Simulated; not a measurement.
# Alloy of GaAs and GaSb (4 of 32 As sites exchanged), 64 atoms

Wanted: the relaxed alloy cell and its gap (PBEsol and r²SCAN).

All numbers are computed with an electronic-structure code (PAW, plane waves).

## Step 1: The system as built

64 atoms (32 Ga, 28 As, 4 Sb); a = 11.429 Å, b = 11.429 Å, c = 11.429 Å, α = 90.00°, β = 90.00°, γ = 90.00°. All atoms were shaken off their sites by about 0.02 Å along each axis; atoms next to an added one may be pushed further to make room.

The runs, in order: (2) PBEsol cell relaxation at the single k point (¼, ¼, ¼), on 1 × NVIDIA H100 80GB HBM3 with 4 threads of AMD EPYC 7R13; (3) r²SCAN single point at the single k point (¼, ¼, ¼), on 1 × NVIDIA H100 80GB HBM3 with 4 threads of AMD EPYC 7R13.

## Step 2: Relaxing cell and atoms with PBEsol

Input file in.yaml:

```yaml
crystal:
  lattice:
    - [11.428814, 0.000000, 0.000000]
    - [0.000000, 11.428814, 0.000000]
    - [0.000000, 0.000000, 11.428814]
  atoms:
    - { symbol: Ga, position: [0.000319, 0.998365, 0.999418] }
    - { symbol: Ga, position: [0.000782, 0.999596, 0.497981] }
    - { symbol: Ga, position: [0.002140, 0.498891, 0.998668] }
    - { symbol: Ga, position: [0.999558, 0.501751, 0.500123] }
    - { symbol: Ga, position: [0.501155, 0.002871, 0.998499] }
    - { symbol: Ga, position: [0.499000, 0.998184, 0.496314] }
    - { symbol: Ga, position: [0.496635, 0.499293, 0.998326] }
    - { symbol: Ga, position: [0.501443, 0.502590, 0.500889] }
    - { symbol: Ga, position: [0.252417, 0.248569, 0.997555] }
    - { symbol: Ga, position: [0.250701, 0.248975, 0.496759] }
    - { symbol: Ga, position: [0.252130, 0.750704, 0.001432] }
    - { symbol: Ga, position: [0.249560, 0.753442, 0.498429] }
    - { symbol: Ga, position: [0.748348, 0.251454, 0.999634] }
    - { symbol: Ga, position: [0.749712, 0.249647, 0.501470] }
    - { symbol: Ga, position: [0.749390, 0.750240, 0.997722] }
    - { symbol: Ga, position: [0.751192, 0.751950, 0.498013] }
    - { symbol: Ga, position: [0.253006, 0.999296, 0.251698] }
    - { symbol: Ga, position: [0.247964, 0.998187, 0.748874] }
    - { symbol: Ga, position: [0.248749, 0.503435, 0.248675] }
    - { symbol: Ga, position: [0.250629, 0.501984, 0.748839] }
    - { symbol: Ga, position: [0.747766, 0.999577, 0.247121] }
    - { symbol: Ga, position: [0.746163, 0.000980, 0.752329] }
    - { symbol: Ga, position: [0.751042, 0.499041, 0.249015] }
    - { symbol: Ga, position: [0.751233, 0.498500, 0.751832] }
    - { symbol: Ga, position: [0.000102, 0.251782, 0.249519] }
    - { symbol: Ga, position: [0.001629, 0.249865, 0.748809] }
    - { symbol: Ga, position: [0.999453, 0.751056, 0.253669] }
    - { symbol: Ga, position: [0.003374, 0.753800, 0.750112] }
    - { symbol: Ga, position: [0.499663, 0.246896, 0.249850] }
    - { symbol: Ga, position: [0.495956, 0.252843, 0.747928] }
    - { symbol: Ga, position: [0.498963, 0.750366, 0.249241] }
    - { symbol: Ga, position: [0.499033, 0.750215, 0.751301] }
    - { symbol: As, position: [0.127525, 0.125756, 0.124323] }
    - { symbol: As, position: [0.125260, 0.125216, 0.622546] }
    - { symbol: As, position: [0.125153, 0.623830, 0.123248] }
    - { symbol: As, position: [0.124545, 0.625046, 0.622316] }
    - { symbol: As, position: [0.626618, 0.126386, 0.127005] }
    - { symbol: As, position: [0.627359, 0.124880, 0.626386] }
    - { symbol: As, position: [0.624545, 0.621774, 0.125167] }
    - { symbol: As, position: [0.375090, 0.877297, 0.122288] }
    - { symbol: As, position: [0.370023, 0.875040, 0.620419] }
    - { symbol: As, position: [0.876103, 0.377318, 0.126350] }
    - { symbol: As, position: [0.876061, 0.374186, 0.623746] }
    - { symbol: As, position: [0.873362, 0.875038, 0.123906] }
    - { symbol: As, position: [0.875577, 0.873660, 0.629515] }
    - { symbol: As, position: [0.376377, 0.125616, 0.374897] }
    - { symbol: As, position: [0.374506, 0.122294, 0.871713] }
    - { symbol: As, position: [0.374640, 0.624064, 0.372696] }
    - { symbol: As, position: [0.370607, 0.627234, 0.872136] }
    - { symbol: As, position: [0.876548, 0.126940, 0.375012] }
    - { symbol: As, position: [0.877471, 0.122962, 0.874277] }
    - { symbol: As, position: [0.875693, 0.627326, 0.377262] }
    - { symbol: As, position: [0.871786, 0.624607, 0.873905] }
    - { symbol: As, position: [0.126407, 0.372996, 0.873265] }
    - { symbol: As, position: [0.124490, 0.873310, 0.375890] }
    - { symbol: As, position: [0.122800, 0.874493, 0.874300] }
    - { symbol: As, position: [0.625166, 0.374942, 0.376558] }
    - { symbol: As, position: [0.625807, 0.373446, 0.875260] }
    - { symbol: As, position: [0.626523, 0.875508, 0.373759] }
    - { symbol: As, position: [0.623393, 0.873609, 0.871489] }
    - { symbol: Sb, position: [0.625491, 0.624851, 0.626264] }
    - { symbol: Sb, position: [0.376295, 0.374769, 0.124156] }
    - { symbol: Sb, position: [0.374833, 0.372393, 0.628645] }
    - { symbol: Sb, position: [0.121951, 0.375563, 0.374267] }
  symmetry: { detect: false }
kpoints:
  mp_grid: { grid: [1, 1, 1], shift: [0.25, 0.25, 0.25] }
hamiltonian:
  xc: pbesol
scf:
  occupations: { method: fermi_dirac, width: 0.01 }
relax:
  f_tol: 0.03
  max_steps: 80
  escape_saddle: false
  adjacent_minimum: "off"
  cell: { fix: [shape] }
output:
  forces: true
  eigenvalues: true
  populations: true
```

The run is started by

```bash
$ dft run in.yaml --threads 4 --pin off --max-ram 61750MiB --runs-dir r --events-out ev --progress --plain --backend cuda --devices 0, --max-vram 37GiB
```

Further steps of the session: r²SCAN single point.

What does the calculation give? Wanted: for each run, top filled to lowest empty.

**Answer**, as computed:

```
             level        time  top filled to lowest empty (eV)
PBEsol, relaxation  16 s (GPU)                             1.10
            r²SCAN  12 s (GPU)                             1.54
```

| quantity | value |
| --- | --- |
| relaxation | 5 recorded steps, 1.61 eV gained |
| largest shift | 0.19 Å (Ga30) |
| relaxed cell | a = 11.431 Å, b = 11.431 Å, c = 11.431 Å, α = 90.00°, β = 90.00°, γ = 90.00° |
| mean bonds | As–Ga 2.459, Ga–Sb 2.594 Å |

**In words.** Relaxation gains 1.61 eV, with shifts up to 0.19 Å (Ga30), while the volume changes by +0.1 %. Part of this undoes the random shake of the start. The mean lengths of the listed bonds run from As–Ga 2.46 Å to Ga–Sb 2.59 Å. Spin–orbit coupling is left out, which matters for the band edges of the heavier elements here. With one k point the spacing samples only the states that fold onto it, so it can exceed the gap over the zone.
